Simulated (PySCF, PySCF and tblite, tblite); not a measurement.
# C6H10NS−: conformers and averaged spectra, part 2 of 2

PySCF and tblite. Atoms count from 0. Earlier steps stand in the parts before.

### 5 Shieldings, conformer 2: PBE0/pcSseg-1

Job settings and geometry (Å):

```
{"job": {"xc": "PBE0", "basis": "pcSseg-1", "kind": "nmr", "pop": false}, "charge": -1, "multiplicity": 1}
C      2.806561     0.432272     0.775217
C      1.615157     0.767390     0.261597
S      0.710742     2.138463     0.744800
C      0.992881    -0.106163    -0.826412
C      0.220749    -1.204462    -0.180690
C     -1.094271    -1.262885    -0.001658
C     -2.081446    -0.220743    -0.437981
N     -2.271398     0.748681     0.637783
H      3.269928     1.020783     1.549935
H      3.352780    -0.437203     0.431884
H      1.792437    -0.530399    -1.445598
H      0.351708     0.515833    -1.451842
H      0.835719    -1.997341     0.233673
H     -1.516383    -2.088988     0.558142
H     -3.053818    -0.694070    -0.640549
H     -1.738635     0.246759    -1.378431
H     -2.848046     1.516715     0.301514
H     -1.353424     1.161676     0.856961
```

The log of the run:

```text
coarse grid: 15408 points
cycle   1  E = -686.9005127088  dE =  9.088e-01  |g| = 5.788e-01  |ddm| = 3.896e+00
cycle   2  E = -686.9039389290  dE = -3.426e-03  |g| = 6.255e-01  |ddm| = 1.793e+00
cycle   3  E = -687.0044935730  dE = -1.006e-01  |g| = 6.752e-02  |ddm| = 9.101e-01
cycle   4  E = -687.0051170577  dE = -6.235e-04  |g| = 4.125e-02  |ddm| = 9.415e-02
cycle   5  E = -687.0054955887  dE = -3.785e-04  |g| = 8.518e-03  |ddm| = 4.148e-02
cycle   6  E = -687.0055106160  dE = -1.503e-05  |g| = 4.498e-03  |ddm| = 1.343e-02
cycle   7  E = -687.0055154378  dE = -4.822e-06  |g| = 5.599e-04  |ddm| = 5.010e-03
final grid: 143712 points
cycle   8  E = -687.0544690929  dE = -3.990e-05  |g| = 9.415e-03  |ddm| = 3.806e-02
cycle   9  E = -687.0544505955  dE =  1.850e-05  |g| = 1.258e-02  |ddm| = 2.359e-02
cycle  10  E = -687.0544915074  dE = -4.091e-05  |g| = 1.262e-03  |ddm| = 1.579e-02
cycle  11  E = -687.0544919459  dE = -4.384e-07  |g| = 3.497e-04  |ddm| = 2.259e-03
cycle  12  E = -687.0544919730  dE = -2.712e-08  |g| = 1.247e-04  |ddm| = 4.059e-04
cycle  13  E = -687.0544919764  dE = -3.430e-09  |g| = 4.765e-05  |ddm| = 1.482e-04
cycle  14  E = -687.0544919770  dE = -5.680e-10  |g| = 9.096e-06  |ddm| = 5.846e-05
converged SCF energy = -687.0544919770

GIAO shielding tensors (ppm)
atom      isotropic    diamagn.    paramagn.     s11        s22        s33       span
  0 C       89.749     251.238    -161.489     -9.665    131.637    147.275    156.940
  1 C       12.031     255.443    -243.412   -111.100      3.321    143.871    254.970
  2 S      483.936    1058.596    -574.660    308.937    498.740    644.131    335.193
  3 C      135.554     246.275    -110.721    103.475    128.217    174.970     71.494
  4 C       43.659     255.779    -212.119    -70.558     57.476    144.059    214.617
  5 C       55.368     253.956    -198.587    -55.446     69.063    152.488    207.934
  6 C      142.739     245.095    -102.356    126.511    136.489    165.216     38.705
  7 N      210.606     316.033    -105.428    156.942    213.545    261.329    104.387
  8 H       27.176      31.599      -4.423     24.591     25.115     31.822      7.230
  9 H       27.343      32.438      -5.094     22.831     25.635     33.564     10.733
 10 H       28.768      31.583      -2.815     25.275     27.664     33.365      8.089
 11 H       28.790      31.490      -2.700     27.836     28.331     30.204      2.368
 12 H       25.787      32.862      -7.076     22.659     25.924     28.777      6.118
 13 H       26.034      31.600      -5.566     23.073     26.716     28.311      5.238
 14 H       28.986      28.824       0.162     24.826     27.339     34.793      9.967
 15 H       27.806      31.272      -3.466     24.750     26.343     32.324      7.574
 16 H       32.120      31.127       0.993     25.060     29.398     41.902     16.842
 17 H       26.324      28.341      -2.018     15.837     20.670     42.464     26.627
```

Wall time 51 s (1 thread of Arm Neoverse N1, shared host); peak memory 0.87 GiB.

This run: HOMO -0.38 eV, LUMO 4.07 eV.

### 6 Shieldings, conformer 3: PBE0/pcSseg-1

Job settings and geometry (Å):

```
{"job": {"xc": "PBE0", "basis": "pcSseg-1", "kind": "nmr", "pop": false}, "charge": -1, "multiplicity": 1}
C      1.505035     0.308958     1.493471
C      1.777180     0.516856     0.196894
S      2.855397     1.712448    -0.378398
C      1.121576    -0.320236    -0.908578
C      0.135274    -1.317154    -0.420289
C     -1.168590    -1.107020    -0.250353
C     -1.864742     0.203089    -0.507469
N     -1.611433     1.227760     0.506615
H      1.973345     0.908136     2.257309
H      0.828177    -0.465630     1.828190
H      1.929256    -0.827483    -1.447012
H      0.653858     0.382679    -1.604788
H      0.544498    -2.282380    -0.137613
H     -1.787295    -1.894634     0.168114
H     -2.949869     0.043961    -0.546377
H     -1.548877     0.623193    -1.467373
H     -1.781081     0.828954     1.427438
H     -0.620466     1.464820     0.487845
```

The log of the run:

```text
coarse grid: 15408 points
cycle   1  E = -686.8950720561  dE =  8.951e-01  |g| = 5.724e-01  |ddm| = 3.911e+00
cycle   2  E = -686.9079239332  dE = -1.285e-02  |g| = 5.917e-01  |ddm| = 1.881e+00
cycle   3  E = -686.9989681571  dE = -9.104e-02  |g| = 6.713e-02  |ddm| = 9.319e-01
cycle   4  E = -686.9995676048  dE = -5.994e-04  |g| = 4.066e-02  |ddm| = 8.424e-02
cycle   5  E = -686.9999190961  dE = -3.515e-04  |g| = 8.754e-03  |ddm| = 3.855e-02
cycle   6  E = -686.9999324880  dE = -1.339e-05  |g| = 5.347e-03  |ddm| = 1.415e-02
cycle   7  E = -686.9999396422  dE = -7.154e-06  |g| = 5.480e-04  |ddm| = 5.712e-03
final grid: 143712 points
cycle   8  E = -687.0504161016  dE = -6.243e-05  |g| = 1.059e-02  |ddm| = 4.576e-02
cycle   9  E = -687.0503886692  dE =  2.743e-05  |g| = 1.444e-02  |ddm| = 2.846e-02
cycle  10  E = -687.0504442928  dE = -5.562e-05  |g| = 1.739e-03  |ddm| = 2.058e-02
cycle  11  E = -687.0504451504  dE = -8.576e-07  |g| = 4.217e-04  |ddm| = 3.046e-03
cycle  12  E = -687.0504451885  dE = -3.815e-08  |g| = 1.467e-04  |ddm| = 4.855e-04
cycle  13  E = -687.0504451933  dE = -4.755e-09  |g| = 6.458e-05  |ddm| = 1.972e-04
cycle  14  E = -687.0504451943  dE = -1.011e-09  |g| = 1.196e-05  |ddm| = 6.734e-05
cycle  15  E = -687.0504451943  dE = -2.956e-11  |g| = 3.894e-06  |ddm| = 1.565e-05
converged SCF energy = -687.0504451943

GIAO shielding tensors (ppm)
atom      isotropic    diamagn.    paramagn.     s11        s22        s33       span
  0 C       93.231     254.234    -161.003      3.802    130.006    145.885    142.083
  1 C        5.611     255.489    -249.877   -117.607     -6.348    140.789    258.395
  2 S      440.274    1057.407    -617.133    237.623    452.230    630.970    393.347
  3 C      137.786     248.610    -110.824    105.311    137.224    170.823     65.512
  4 C       41.903     257.033    -215.130    -80.807     50.828    155.687    236.495
  5 C       53.441     257.969    -204.528    -61.329     72.560    149.090    210.419
  6 C      141.625     243.928    -102.303    115.379    143.754    165.741     50.362
  7 N      212.582     319.879    -107.297    202.477    212.088    223.180     20.702
  8 H       27.181      31.474      -4.293     24.819     26.380     30.346      5.527
  9 H       27.646      34.383      -6.737     23.850     26.350     32.738      8.889
 10 H       28.760      30.603      -1.843     24.601     29.457     32.223      7.622
 11 H       28.320      32.100      -3.780     24.860     29.003     31.097      6.237
 12 H       25.660      33.044      -7.384     23.351     25.764     27.866      4.515
 13 H       26.045      33.151      -7.107     23.902     26.036     28.196      4.293
 14 H       29.035      29.390      -0.355     23.635     28.143     35.328     11.692
 15 H       28.242      30.365      -2.123     25.145     27.221     32.360      7.214
 16 H       32.049      33.646      -1.598     27.022     29.888     39.236     12.215
 17 H       29.583      33.232      -3.649     21.750     27.210     39.789     18.039
```

It took 53 s on 1 thread of Arm Neoverse N1, shared host; peak memory 0.8 GiB.

Key values: HOMO -0.18 eV, LUMO 3.67 eV.

### 7 Shieldings, conformer 4: PBE0/pcSseg-1

Job settings and geometry (Å):

```
{"job": {"xc": "PBE0", "basis": "pcSseg-1", "kind": "nmr", "pop": false}, "charge": -1, "multiplicity": 1}
C     -1.755447    -0.461163    -1.254673
C     -1.646638     0.567660    -0.395219
S     -2.039269     2.186143    -0.773611
C     -1.116927     0.309023     1.014128
C      0.205546     0.979290     1.172181
C      1.390798     0.477408     0.842145
C      1.626904    -0.867536     0.211103
N      1.435980    -0.869907    -1.241036
H     -2.114465    -0.309495    -2.259890
H     -1.564891    -1.484822    -0.957436
H     -1.036513    -0.770942     1.175615
H     -1.824791     0.725548     1.736651
H      0.158006     2.001950     1.526144
H      2.273956     1.100030     0.944973
H      0.944089    -1.615675     0.624334
H      2.655939    -1.197346     0.407661
H      0.446723    -0.676293    -1.428088
H      1.952241    -0.087555    -1.638094
```

The log of the run:

```text
coarse grid: 15408 points
cycle   1  E = -686.8989447064  dE =  8.999e-01  |g| = 5.708e-01  |ddm| = 3.895e+00
cycle   2  E = -686.9086116443  dE = -9.667e-03  |g| = 5.964e-01  |ddm| = 1.850e+00
cycle   3  E = -687.0022340629  dE = -9.362e-02  |g| = 7.141e-02  |ddm| = 9.471e-01
cycle   4  E = -687.0027915008  dE = -5.574e-04  |g| = 4.820e-02  |ddm| = 9.281e-02
cycle   5  E = -687.0033321158  dE = -5.406e-04  |g| = 1.084e-02  |ddm| = 5.145e-02
cycle   6  E = -687.0033582440  dE = -2.613e-05  |g| = 5.091e-03  |ddm| = 1.591e-02
cycle   7  E = -687.0033642286  dE = -5.985e-06  |g| = 7.308e-04  |ddm| = 5.520e-03
final grid: 143712 points
cycle   8  E = -687.0519480351  dE = -3.819e-05  |g| = 1.047e-02  |ddm| = 3.781e-02
cycle   9  E = -687.0519144850  dE =  3.355e-05  |g| = 1.508e-02  |ddm| = 2.972e-02
cycle  10  E = -687.0519761072  dE = -6.162e-05  |g| = 1.634e-03  |ddm| = 2.148e-02
cycle  11  E = -687.0519768824  dE = -7.752e-07  |g| = 2.749e-04  |ddm| = 2.658e-03
cycle  12  E = -687.0519768983  dE = -1.590e-08  |g| = 9.991e-05  |ddm| = 3.764e-04
cycle  13  E = -687.0519769003  dE = -1.992e-09  |g| = 5.563e-05  |ddm| = 1.705e-04
cycle  14  E = -687.0519769010  dE = -7.753e-10  |g| = 1.145e-05  |ddm| = 6.346e-05
converged SCF energy = -687.0519769010

GIAO shielding tensors (ppm)
atom      isotropic    diamagn.    paramagn.     s11        s22        s33       span
  0 C       96.132     254.412    -158.279      7.739    126.679    153.978    146.239
  1 C       -4.444     255.898    -260.342   -128.687    -26.842    142.198    270.885
  2 S      418.708    1057.993    -639.285    222.347    483.082    550.694    328.347
  3 C      138.204     248.483    -110.278    117.028    124.766    172.819     55.791
  4 C       34.820     254.961    -220.141    -81.475     32.016    153.919    235.394
  5 C       56.226     257.460    -201.234    -54.488     74.633    148.534    203.022
  6 C      142.114     244.222    -102.108    114.730    145.659    165.954     51.224
  7 N      211.464     320.242    -108.778    197.745    208.459    228.188     30.443
  8 H       27.525      31.997      -4.473     24.956     26.431     31.186      6.230
  9 H       27.415      33.561      -6.145     22.675     27.349     32.223      9.548
 10 H       28.525      33.155      -4.630     26.409     28.269     30.896      4.487
 11 H       29.040      30.536      -1.497     26.549     27.831     32.738      6.189
 12 H       24.814      31.793      -6.979     21.801     24.043     28.599      6.798
 13 H       26.184      32.511      -6.327     23.633     26.612     28.307      4.674
 14 H       28.269      31.306      -3.037     25.609     27.379     31.819      6.210
 15 H       29.000      29.541      -0.541     23.653     28.153     35.193     11.541
 16 H       27.856      32.603      -4.747     18.204     24.477     40.887     22.683
 17 H       31.845      33.486      -1.641     26.858     29.569     39.108     12.250
```

Run time: 53 s. Hardware: 1 thread of Arm Neoverse N1, shared host; peak memory 0.79 GiB.

This run: HOMO -0.30 eV, LUMO 3.92 eV.

### 8 Boltzmann average: properties at PBE0/pcSseg-1

Job settings and geometry (Å):

```
{"job": {"study": "conf", "smiles": "C=C([S-])C/C=C\\CN", "search": {"seed": 3464, "n_embed": 200, "ff_keep": 26, "window": 3.0, "nmax": 10, "temps": [250, 273.15, 298.15, 323.15, 373.15], "t_ref": 298.15, "order": 0.001}, "level": {"nmr": {"xc": "PBE0", "basis": "pcSseg-1"}}, "kind": "conf"}, "charge": -1, "multiplicity": 1}
C      2.914968     0.491185    -0.567188
C      1.718020     0.555563     0.032983
S      1.002899     2.004940     0.599603
C      0.906612    -0.723051     0.228777
C      0.049580    -0.927756    -0.971912
C     -1.262469    -0.735078    -1.057165
C     -2.156994    -0.278658     0.065497
N     -2.162645     1.165288     0.279244
H      3.508165     1.375279    -0.733904
H      3.338250    -0.448857    -0.898330
H      0.305499    -0.628787     1.133532
H      1.594962    -1.569786     0.339455
H      0.598166    -1.196186    -1.870121
H     -1.748759    -0.842935    -2.022472
H     -1.853446    -0.740246     1.010271
H     -3.190467    -0.590023    -0.143958
H     -2.362305     1.629379    -0.604511
H     -1.208795     1.466046     0.532443
```

The log of the run:

```text
conformer  sym    E(xTB)   E(DFT)   G(298.15 K)  weight  dipole/D
    1     C1      0.000    0.000    0.000   0.8560    5.861
    2     C1      1.933    1.266    1.108   0.1320    5.534
    3     C1      2.255    3.675    3.438   0.0026    8.106
    4     C1      1.983    2.624    2.672   0.0094    6.312

mean shielding (ppm) by class
class atoms           250 K   273.15 K   298.15 K   323.15 K   373.15 K
  0 C  0             90.756      90.75      90.75     90.755     90.781
  1 C  1             12.235     12.187     12.123     12.046      11.86
  2 S  2            477.134    477.104    477.014    476.866    476.406
  3 C  3            135.185    135.201    135.221    135.243    135.294
  4 C  4             42.774     42.772     42.764     42.749     42.703
  5 C  5             52.861     52.918      52.98     53.041     53.157
  6 C  6            142.075    142.088    142.101    142.113    142.133
  7 N  7            192.339    192.756    193.208    193.655    194.523
  8 H  8             27.208     27.208     27.208     27.209     27.211
  9 H  9             27.364     27.364     27.364     27.365     27.366
 10 H  10,11         28.756     28.756     28.756     28.757     28.757
 11 H  12            25.891     25.886     25.881     25.874      25.86
 12 H  13            26.167     26.164     26.161     26.159     26.154
 13 H  14,15         28.669     28.664     28.658     28.653     28.643
 14 H  16,17         28.984     28.992     29.002     29.012     29.036
```

The search (ETKDG, MMFF94s, GFN2-xTB) embedded 200 structures, kept 16 distinct ones after the force field and 7 after xTB; 4 were carried on (window 3.0 kcal/mol at the search's own energies). Energies: PBE0/pcSseg-1 with D3(BJ).

Conformer by conformer (298 K):

| no. | group | mirror pair | ΔE xTB | ΔE DFT | ΔG | weight (%) | S2–C1–C3–C4 (°) | C1–C3–C4–C5 (°) | C4–C5–C6–N7 (°) | C5–C6–N7–H16 (°) | A, B, C (GHz) |
| --- | --- | --- | --- | --- | --- | --- | --- | --- | --- | --- | --- |
| 1 | C1 | yes | 0.00 | 0.00 | 0.00 | 85.6 | 90 | -106 | 82 | 52 | 2.50, 1.25, 0.91 |
| 2 | C1 | yes | 1.93 | 1.27 | 1.11 | 13.2 | -93 | 100 | -90 | 173 | 2.44, 1.28, 0.92 |
| 3 | C1 | yes | 2.25 | 3.67 | 3.44 | 0.3 | -177 | 90 | -74 | -50 | 2.89, 0.98, 0.90 |
| 4 | C1 | yes | 1.98 | 2.62 | 2.67 | 0.9 | -66 | -86 | 82 | -65 | 2.68, 1.10, 0.95 |

Energies in kcal/mol. ΔG holds xTB vibrations and rotation, symmetry numbers and mirror pairs.

Weights (%) by temperature:

| no. | 250 K | 273 K | 298 K | 323 K | 373 K |
| --- | --- | --- | --- | --- | --- |
| 1 | 89.8 | 87.8 | 85.6 | 83.4 | 79.2 |
| 2 | 9.7 | 11.4 | 13.2 | 14.8 | 17.7 |
| 4 | 0.4 | 0.6 | 0.9 | 1.3 | 2.2 |
| 3 | 0.1 | 0.1 | 0.3 | 0.4 | 0.8 |

Other ways of weighting, at the same temperature:

| scheme | 1 | 2 | 4 | 3 |
| --- | --- | --- | --- | --- |
| DFT free energy | 86 | 13 | 1 | 0 |
| DFT energy, symmetry counted | 88 | 10 | 1 | 0 |
| DFT energy alone | 88 | 10 | 1 | 0 |
| xTB energy, symmetry counted | 91 | 3 | 3 | 2 |
| xTB free energy | 90 | 4 | 3 | 3 |
| lowest conformer only | 100 | 0 | 0 | 0 |
| equal weights | 25 | 25 | 25 | 25 |

Shifts against references run at the same level ($^{33}$S CS2 504, $^{1}$H TMS 31.72, $^{13}$C TMS 186.9, $^{15}$N NH3 267.7 ppm of shielding), by class of atoms, at 298 K:

| atoms | environment | no. 1 | no. 2 | no. 4 | average |
| --- | --- | --- | --- | --- | --- |
| C1 | fully substituted alkene carbon | 174.6 | 174.9 | 191.4 | 174.8 |
| C4 | alkene CH | 144.2 | 143.3 | 152.1 | 144.2 |
| C5 | alkene CH | 134.4 | 131.6 | 130.7 | 133.9 |
| C0 | terminal =CH2 carbon | 96.1 | 97.2 | 90.8 | 96.2 |
| C3 | allylic sp3 CH2 | 51.8 | 51.4 | 48.7 | 51.7 |
| C6 | allylic sp3 CH2 bonded to N | 44.9 | 44.2 | 44.8 | 44.8 |
| H12 | hydrogen on an alkene CH | 5.81 | 5.93 | 6.90 | 5.84 |
| H13 | hydrogen on an alkene CH | 5.54 | 5.68 | 5.53 | 5.56 |
| H8 | hydrogen on a terminal =CH2 carbon | 4.51 | 4.54 | 4.19 | 4.51 |
| H9 | hydrogen on a terminal =CH2 carbon | 4.35 | 4.37 | 4.30 | 4.35 |
| H14, H15 | hydrogen on an allylic sp3 CH2 bonded to N | 3.02 | 3.32 | 3.08 | 3.06 |
| H10, H11 | hydrogen on an allylic sp3 CH2 | 2.96 | 2.94 | 2.93 | 2.96 |
| H16, H17 | hydrogen on an amine nitrogen | 2.76 | 2.49 | 1.87 | 2.71 |
| S2 | sulfur bonded to C | 27 | 20 | 85 | 27 |
| N7 | amine nitrogen | 77.5 | 57.1 | 56.3 | 74.5 |

Effective distances for nuclear Overhauser effects, ⟨r⁻⁶⟩^(−1/6) over all pairs of two classes (Å): H8···H9 1.84; H12···H13 2.38; H14···H16 2.55; H13···H14 2.58; H10···H12 2.64; H9···H10 2.68; H10···H14 2.68; H9···H12 3.00.

### 9 Results

The summary covers parts 1 to 2.

| quantity | value |
| --- | --- |
| conformers | 4; the first in weight is no. 1 (C1), 86 % at 298 K |
| averaged $^{13}$C shifts (PBE0/pcSseg-1) | 174.8, 144.2, 133.9, 96.2, 51.7, 44.8 ppm |
| averaged $^{1}$H shifts (PBE0/pcSseg-1) | 5.84, 5.56, 4.51, 4.35, 3.06, 2.96, 2.71 ppm |

**Reading.** Conformer 1 leads with 86 % at 298 K, and its share goes from 90 % at 250 K to 79 % at 373 K. Among conformers over 5 %, H14, H15 differ by 0.30 ppm, while the average moves by 0.03 ppm from 250 to 373 K. Protons on O, N, S or Se exchange and bind to solvent, so their values hold for the lone molecule only.
